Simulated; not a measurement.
# Sc3Te (element-swapped structure): how the settings move a single-point run

How sensitive is a single-point run of Sc3Te (element-swapped structure) to its settings? A reference run comes first, then four runs with altered input.

Program: an electronic-structure code. Level of theory: reference: DFT PBE, plane waves, PAW, scalar-relativistic, no spin polarisation. These are calculated values, not measurements.

### 1 The system as given

It takes space group Pm-3n (No. 223, cubic). The conventional cell has a = 5.719 Å, b = 5.719 Å, c = 5.719 Å, α = 90.00°, β = 90.00°, γ = 90.00°. Sc (site symmetry -4m2) has 2 Sc at 2.86 Å and 4 Te at 3.20 Å as nearest neighbours. Te (site symmetry m-3) is surrounded by 12 Sc at 3.20 Å.

Coordinates:

```cif
data_structure
_symmetry_space_group_name_H-M 'P 1'
_symmetry_Int_Tables_number 1
_cell_length_a 5.7189
_cell_length_b 5.7189
_cell_length_c 5.7189
_cell_angle_alpha 90.000
_cell_angle_beta 90.000
_cell_angle_gamma 90.000
_cell_volume 187.04
loop_
_atom_site_label
_atom_site_type_symbol
_atom_site_fract_x
_atom_site_fract_y
_atom_site_fract_z
_atom_site_occupancy
Sc1 Sc 0.25000 0.00000 0.50000 1
Sc2 Sc 0.50000 0.75000 0.00000 1
Sc3 Sc 0.75000 0.00000 0.50000 1
Sc4 Sc 0.50000 0.25000 0.00000 1
Sc5 Sc 0.00000 0.50000 0.75000 1
Sc6 Sc 0.00000 0.50000 0.25000 1
Te1 Te 0.00000 0.00000 0.00000 1
Te2 Te 0.50000 0.50000 0.50000 1
```

### 2 The reference run

Input file input.yaml:

```yaml
crystal:
  lattice:
    - [5.71886, 0.0, 0.0]
    - [0.0, 5.71886, 0.0]
    - [0.0, 0.0, 5.71886]
  atoms:
    - { symbol: Sc, position: [0.25, 0.0, 0.5] }
    - { symbol: Sc, position: [0.5, 0.75, 0.0] }
    - { symbol: Sc, position: [0.75, 0.0, 0.5] }
    - { symbol: Sc, position: [0.5, 0.25, 0.0] }
    - { symbol: Sc, position: [0.0, 0.5, 0.75] }
    - { symbol: Sc, position: [0.0, 0.5, 0.25] }
    - { symbol: Te, position: [0.0, 0.0, 0.0] }
    - { symbol: Te, position: [0.5, 0.5, 0.5] }
  symmetry: { tolerance: 0.0003 }
kpoints:
  mp_grid: { grid: [3, 3, 3], shift: [0, 0, 0] }
magnetization:
  spin_polarized: false
scf:
  occupations: { method: fermi_dirac, width: 0.0459 }
hamiltonian:
  pseudopotentials: { kind: paw }
  xc: pbe
basis:
  ecutwfc: 420
output:
  forces: true
  stress: true
  eigenvalues: true
```

The run is started by

```console
> dft run input.yaml --threads 1 --pin off --max-ram 2560MiB --backend cpu --events-out ev --progress --plain --runs-dir out
```

The log of the run (excerpt; [...] marks lines left out):

```text
Warning: RAYON_NUM_THREADS=1 ignored (pool sized by the plan → 1); use --threads N
[...]
Pseudopotentials: kind: paw
Pseudopotential: Sc, paw, valence charge 11, recommended cutoff 420 eV (normal), Sc.paw
Pseudopotential: Te, paw, valence charge 16, recommended cutoff 420 eV (normal), Te.paw
Functional definition: PBE
[...]
Crystal: 8 atoms, lattice volume = 187.037 Å³
Basis set: ecut = 420 eV, 3743 PW (Γ), exchange–correlation on 80×80×80 points (8 copies of the dense FFT grid, shifted against one another)
Bands: 59, of which v1, the nominal top of the filled ones, is band 49 counted from 1 (48 counted from 0)
Symmetry: 48 space group operations
Space group: Pm-3n (ITA 223), of the structure as read, at distance tolerance 1.7e-3 Å
k-points: 4 of 27
[...]
SCF iter   1: F=—  HF=-26778.212895 eV  |F-HF|=—  |Δ(HF+E_count)|=         —  Δρ=4.74e-3  dr2=2.47e-2  ethr=1.77e-3  ⟨swp⟩=11.0  Hψ=1079  notcnv=0
[...]
SCF iter   7: F=-26778.211031 eV  HF=-26778.211031 eV  |F-HF|=3.40e-9  |Δ(HF+E_count)|=   5.20e-9  Δρ=2.88e-6  dr2=1.66e-8  ethr=1.02e-10  ⟨swp⟩=7.5  Hψ=948  notcnv=0
[...]
SCF converged after 7 iterations
Free energy (F): -26778.211031 eV
[...]
E sigma→0 (E₀):  -26778.180497 eV
Entropy (-TS):   -0.061069 eV (-7.634 meV/atom)
Fermi energy:    11.570225 eV
[...]
--- Forces (eV/Å), atoms counted from 1 ---
  atom   1  Sc     0.00000000    -0.00000000     0.00000000
  atom   2  Sc    -0.00000000     0.00000000     0.00000000
  atom   3  Sc    -0.00000000    -0.00000000     0.00000000
  atom   4  Sc    -0.00000000    -0.00000000     0.00000000
  atom   5  Sc    -0.00000000     0.00000000    -0.00000000
  atom   6  Sc    -0.00000000     0.00000000     0.00000000
  atom   7  Te     0.00000000     0.00000000     0.00000000
  atom   8  Te     0.00000000     0.00000000     0.00000000
[...]
--- Stress (GPa, compression-positive) ---
       -0.661207       0.000000      -0.000000
       -0.000000      -0.661207       0.000000
        0.000000       0.000000      -0.661207
  P = ⅓ Tr σ = -0.6612 GPa (-6.612 kbar)
--- Band table (eV) ---
[...]
```

Run time: 2.9 s. Hardware: 1 thread of Arm Neoverse V2, shared host; peak memory 0.42 GiB.

### 3 Variant: xc lda, ecutrho_ratio 9

input.yaml, as its differences from that of step 2:

```diff
@@ -23,5 +23,6 @@
   pseudopotentials: { kind: paw }
-  xc: pbe
+  xc: lda
 basis:
   ecutwfc: 420
+  ecutrho_ratio: 9
 output:
```

The run is started by

```console
> dft run input.yaml --threads 1 --pin off --max-ram 2560MiB --backend cpu --events-out ev --progress --plain --runs-dir out
```

The log of the run (excerpt; [...] marks lines left out):

```text
Warning: RAYON_NUM_THREADS=1 ignored (pool sized by the plan → 1); use --threads N
[...]
[... 3 set-up lines as earlier in the session ...]
Functional definition: SPW92
[...]
Crystal: 8 atoms, lattice volume = 187.037 Å³
Basis set: ecut = 420 eV, 3743 PW (Γ)
Bands: 59, of which v1, the nominal top of the filled ones, is band 49 counted from 1 (48 counted from 0)
[... 2 set-up lines as earlier in the session ...]
k-points: 4 of 27
[...]
SCF iter   1: F=—  HF=-26192.272971 eV  |F-HF|=—  |Δ(HF+E_count)|=         —  Δρ=6.91e-3  dr2=4.79e-2  ethr=1.77e-3  ⟨swp⟩=11.2  Hψ=1072  notcnv=0
[...]
SCF iter   7: F=-26192.265929 eV  HF=-26192.265929 eV  |F-HF|=4.21e-9  |Δ(HF+E_count)|=   8.97e-9  Δρ=2.31e-6  dr2=1.22e-8  ethr=1.02e-10  ⟨swp⟩=7.2  Hψ=836  notcnv=0
[...]
SCF converged after 7 iterations
Free energy (F): -26192.265929 eV
[...]
E sigma→0 (E₀):  -26192.234490 eV
Entropy (-TS):   -0.062878 eV (-7.860 meV/atom)
Fermi energy:    11.251934 eV
[...]
--- Forces (eV/Å), atoms counted from 1 ---
  atom   1  Sc     0.00000000    -0.00000000     0.00000000
  atom   2  Sc     0.00000000     0.00000000     0.00000000
  atom   3  Sc    -0.00000000    -0.00000000     0.00000000
  atom   4  Sc     0.00000000    -0.00000000     0.00000000
  atom   5  Sc     0.00000000     0.00000000     0.00000000
  atom   6  Sc     0.00000000     0.00000000     0.00000000
  atom   7  Te     0.00000000    -0.00000000     0.00000000
  atom   8  Te     0.00000000    -0.00000000    -0.00000000
[...]
--- Stress (GPa, compression-positive) ---
       -5.895480       0.000000       0.000000
       -0.000000      -5.895480       0.000000
        0.000000       0.000000      -5.895480
  P = ⅓ Tr σ = -5.8955 GPa (-58.955 kbar)
--- Band table (eV) ---
[...]
```

It took 3 s on 1 thread of Arm Neoverse V2, shared host; peak memory 0.49 GiB.

After a change of functional the difference of the totals has no physical meaning; the pressure goes from -0.7 to -5.9 GPa. The numerical grids changed too.

### 4 Changing settings: symmetry.detect false, tolerance left out

input.yaml, as its differences from that of step 2:

```diff
@@ -14,3 +14,3 @@
     - { symbol: Te, position: [0.5, 0.5, 0.5] }
-  symmetry: { tolerance: 0.0003 }
+  symmetry: { detect: false }
 kpoints:
@@ -30 +30,5 @@
   eigenvalues: true
+  write_density: true
+  write_potential: true
+  elf: true
+  volumetric_format: npy
```

The run is started by

```console
> dft run input.yaml --threads 1 --pin off --max-ram 2560MiB --backend cpu --events-out ev --progress --plain --runs-dir out
```

The log of the run (excerpt; [...] marks lines left out):

```text
Warning: RAYON_NUM_THREADS=1 ignored (pool sized by the plan → 1); use --threads N
[...]
[... 4 set-up lines as earlier in the session ...]
[...]
Crystal: 8 atoms, lattice volume = 187.037 Å³
Basis set: ecut = 420 eV, 3743 PW (Γ), exchange–correlation on 80×80×80 points (8 copies of the dense FFT grid, shifted against one another)
Bands: 59, of which v1, the nominal top of the filled ones, is band 49 counted from 1 (48 counted from 0)
Symmetry: 1 space group operations
k-points: 14 of 27 (time reversal used)
[...]
SCF iter   1: F=—  HF=-26778.213225 eV  |F-HF|=—  |Δ(HF+E_count)|=         —  Δρ=4.74e-3  dr2=2.47e-2  ethr=1.77e-3  ⟨swp⟩=8.4  Hψ=3542  notcnv=0
[...]
SCF iter   7: F=-26778.211031 eV  HF=-26778.211031 eV  |F-HF|=3.43e-9  |Δ(HF+E_count)|=   5.46e-9  Δρ=2.84e-6  dr2=1.63e-8  ethr=1.02e-10  ⟨swp⟩=11.8  Hψ=5281  notcnv=0
[...]
SCF converged after 7 iterations
Free energy (F): -26778.211031 eV
[...]
E sigma→0 (E₀):  -26778.180497 eV
Entropy (-TS):   -0.061069 eV (-7.634 meV/atom)
Fermi energy:    11.570225 eV
[...]
--- Forces (eV/Å), atoms counted from 1 ---
  atom   1  Sc    -0.00000010     0.00000059    -0.00000127
  atom   2  Sc    -0.00000150     0.00000009     0.00000113
  atom   3  Sc     0.00000036     0.00000042    -0.00000105
  atom   4  Sc    -0.00000152     0.00000015     0.00000119
  atom   5  Sc     0.00000158    -0.00000038    -0.00000024
  atom   6  Sc     0.00000190    -0.00000052     0.00000018
  atom   7  Te    -0.00000004    -0.00000021    -0.00000001
  atom   8  Te    -0.00000012     0.00000001     0.00000003
[...]
--- Stress (GPa, compression-positive) ---
       -0.661208       0.000000       0.000000
        0.000000      -0.661205       0.000000
        0.000000       0.000000      -0.661207
  P = ⅓ Tr σ = -0.6612 GPa (-6.612 kbar)
--- Band table (eV; the first three rows and the last of 14) ---
[...]
```

It took 18 s on 1 thread of Arm Neoverse V2, shared host; peak memory 0.42 GiB.

Energy and cycle count are those of the reference, so the change (use of symmetry) left the result and the number of cycles as they were.

### 5 Changing settings: occupations.method gaussian, occupations.width 0.025, dr2_threshold 1.0e-06, ecutrho_ratio 6

input.yaml, as its differences from that of step 2:

```diff
@@ -20,3 +20,4 @@
 scf:
-  occupations: { method: fermi_dirac, width: 0.0459 }
+  occupations: { method: gaussian, width: 0.025 }
+  convergence: { dr2_threshold: 1.0e-06 }
 hamiltonian:
@@ -26,2 +27,3 @@
   ecutwfc: 420
+  ecutrho_ratio: 6
 output:
```

The run is started by

```console
> dft run input.yaml --threads 1 --pin off --max-ram 2560MiB --backend cpu --events-out ev --progress --plain --runs-dir out
```

The log of the run (excerpt; [...] marks lines left out):

```text
Warning: scf.convergence.dr2_threshold = 1e-6 eV is looser than this run's default, which is 1e-7 eV or tighter. The error in the forces grows as the threshold's square root, so leave the key out unless less accurate forces are enough
Warning: output.stress: scf.convergence.dr2_threshold = 1e-6 eV is looser than the 8e-10 eV advised for a printed stress (1e-10 eV for each atom of the cell: 8). What an SCF threshold leaves in a stress goes as its square root, and in the free energy as the threshold itself, and one [...]
Warning: RAYON_NUM_THREADS=1 ignored (pool sized by the plan → 1); use --threads N
[...]
[... 4 set-up lines as earlier in the session ...]
[...]
Crystal: 8 atoms, lattice volume = 187.037 Å³
Basis set: ecut = 420 eV, 3743 PW (Γ), exchange–correlation on 96×96×96 points (8 copies of the dense FFT grid, shifted against one another)
Bands: 59, of which v1, the nominal top of the filled ones, is band 49 counted from 1 (48 counted from 0)
[... 2 set-up lines as earlier in the session ...]
k-points: 4 of 27
[...]
SCF iter   1: F=—  HF=-26778.182303 eV  |F-HF|=—  |Δ(HF+E_count)|=         —  Δρ=4.85e-3  dr2=2.58e-2  ethr=1.77e-3  ⟨swp⟩=11.2  Hψ=1079  notcnv=0
[...]
SCF iter   6: F=-26778.181881 eV  HF=-26778.181881 eV  |F-HF|=1.75e-9  |Δ(HF+E_count)|=   1.88e-7  Δρ=7.60e-6  dr2=8.35e-8  ethr=1.02e-9  ⟨swp⟩=10.0  Hψ=946  notcnv=0
[...]
SCF converged after 6 iterations
Free energy (F): -26778.181881 eV
[...]
E sigma→0 (E₀):  -26778.180835 eV
Entropy (-TS):   -0.002092 eV (-0.262 meV/atom)
Fermi energy:    11.580579 eV
[...]
--- Forces (eV/Å), atoms counted from 1 ---
  atom   1  Sc    -0.00000000    -0.00000000     0.00000000
  atom   2  Sc    -0.00000000     0.00000000     0.00000000
  atom   3  Sc     0.00000000    -0.00000000     0.00000000
  atom   4  Sc    -0.00000000     0.00000000     0.00000000
  atom   5  Sc    -0.00000000     0.00000000     0.00000000
  atom   6  Sc    -0.00000000     0.00000000     0.00000000
  atom   7  Te     0.00000000     0.00000000     0.00000000
  atom   8  Te     0.00000000    -0.00000000     0.00000000
[...]
--- Stress (GPa, compression-positive) ---
       -0.674954       0.000000       0.000000
        0.000000      -0.674954       0.000000
        0.000000       0.000000      -0.674954
  P = ⅓ Tr σ = -0.6750 GPa (-6.750 kbar)
--- Band table (eV) ---
[...]
```

It took 2.9 s on 1 thread of Arm Neoverse V2, shared host; peak memory 0.46 GiB.

Changing the smearing, convergence setting and numerical grids hardly moves the energy: 0.0 meV/atom.

### 6 Variant: mp_grid.shift [0.5, 0.5, 0.5], scf.algorithm density_mixing, preconditioner resta

input.yaml, as its differences from that of step 2:

```diff
@@ -16,3 +16,3 @@
 kpoints:
-  mp_grid: { grid: [3, 3, 3], shift: [0, 0, 0] }
+  mp_grid: { grid: [3, 3, 3], shift: [0.5, 0.5, 0.5] }
 magnetization:
@@ -21,2 +21,4 @@
   occupations: { method: fermi_dirac, width: 0.0459 }
+  algorithm: density_mixing
+  mixing: { preconditioner: resta }
 hamiltonian:
@@ -30 +32,5 @@
   eigenvalues: true
+  write_density: true
+  write_potential: true
+  elf: true
+  volumetric_format: npy
```

The run is started by

```console
> dft run input.yaml --threads 1 --pin off --max-ram 2560MiB --backend cpu --events-out ev --progress --plain --runs-dir out
```

The log of the run (excerpt; [...] marks lines left out):

```text
Warning: RAYON_NUM_THREADS=1 ignored (pool sized by the plan → 1); use --threads N
[...]
[... 4 set-up lines as earlier in the session ...]
[...]
Crystal: 8 atoms, lattice volume = 187.037 Å³
Basis set: ecut = 420 eV, 3743 PW (Γ), exchange–correlation on 80×80×80 points (8 copies of the dense FFT grid, shifted against one another)
Bands: 59, of which v1, the nominal top of the filled ones, is band 49 counted from 1 (48 counted from 0)
[... 2 set-up lines as earlier in the session ...]
k-points: 4 of 27
[...]
SCF iter   1: F=—  HF=-26778.094706 eV  |F-HF|=—  |Δ(HF+E_count)|=         —  Δρ=4.02e-3  dr2=1.88e-2  ethr=1.77e-3  ⟨swp⟩=8.8  Hψ=1005  notcnv=0
[...]
SCF iter   7: F=-26778.095441 eV  HF=-26778.095441 eV  |F-HF|=2.17e-9  |Δ(HF+E_count)|=   5.43e-8  Δρ=2.61e-6  dr2=6.09e-9  ethr=1.02e-10  ⟨swp⟩=12.0  Hψ=1400  notcnv=0
[...]
SCF converged after 7 iterations
Free energy (F): -26778.095441 eV
[...]
E sigma→0 (E₀):  -26778.032379 eV
Entropy (-TS):   -0.126125 eV (-15.766 meV/atom)
Fermi energy:    11.510656 eV
[...]
--- Forces (eV/Å), atoms counted from 1 ---
  atom   1  Sc    -0.00000000     0.00000000    -0.00000000
  atom   2  Sc    -0.00000000    -0.00000000     0.00000000
  atom   3  Sc    -0.00000000    -0.00000000    -0.00000000
  atom   4  Sc     0.00000000     0.00000000     0.00000000
  atom   5  Sc    -0.00000000     0.00000000    -0.00000000
  atom   6  Sc     0.00000000     0.00000000     0.00000000
  atom   7  Te     0.00000000    -0.00000000    -0.00000000
  atom   8  Te     0.00000000    -0.00000000     0.00000000
[...]
--- Stress (GPa, compression-positive) ---
       -0.299263      -0.000000       0.000000
        0.000000      -0.299263       0.000000
        0.000000       0.000000      -0.299263
  P = ⅓ Tr σ = -0.2993 GPa (-2.993 kbar)
--- Band table (eV) ---
[...]
```

It took 3.5 s on 1 thread of Arm Neoverse V2, shared host; peak memory 0.42 GiB.

Changing the k-point mesh, solver and mixing moves the energy by +14.4 meV/atom, and the pressure goes from -0.7 to -0.3 GPa. The energy is not variational in the mesh, so the sign tells nothing. Of the settings changed, the mesh is the one that moves energies this far.

### 7 Side by side

```tsv
run	ending	energy change	pressure (GPa)	gap (eV)	force (eV/Å)	cycles	time
reference	converged	0	-0.7	0.00	0.00	7	2.9 s
1: xc lda, ecutrho_ratio 9	converged	not comparable	-5.9	0.00	0.00	7	3 s
2: symmetry.detect false, tolerance left out	converged	0.0 meV/atom	-0.7	0.00	0.00	7	18 s
3: occupations.method gaussian, occupations.width 0.025, dr2_threshold 1.0e-06, ecutrho_ratio 6	converged	0.0 meV/atom (σ→0)	-0.7	0.00	0.00	6	2.9 s
4: mp_grid.shift [0.5, 0.5, 0.5], scf.algorithm density_mixing, preconditioner resta	converged	+14.4 meV/atom	-0.3	0.00	0.00	7	3.5 s
```

Times don't compare one to one where runs were asked for different outputs or read a saved state (see the inputs); cycles may leave out searches for a lower state.

Residual by cycle in the longest SCF loop of each run; runs are numbered as in the table. The quantity is the density residual dr2, in eV.

```tsv
cycle	reference	run 1	run 2	run 3	run 4
1	0.0247	0.0479	0.0247	0.0258	0.0188
2	0.00895	0.0169	0.00893	0.00903	0.0034
3	5.7e-4	6.8e-4	5.7e-4	4.7e-4	4.0e-4
4	7.8e-5	8.7e-6	7.6e-5	7.2e-5	1.3e-5
5	2.1e-6	1.4e-6	2.1e-6	1.3e-6	7.0e-6
6	2.2e-7	1.7e-7	2.1e-7	8.3e-8	1.6e-7
7	1.7e-8	1.2e-8	1.6e-8	-	6.1e-9
```

What this shows: The pressure spans -5.9 to -0.3 GPa over the reference and the converged variants.

The reference has limits of its own: its mesh is coarse for a cell with so small a gap or none; the structure is made up and not relaxed.
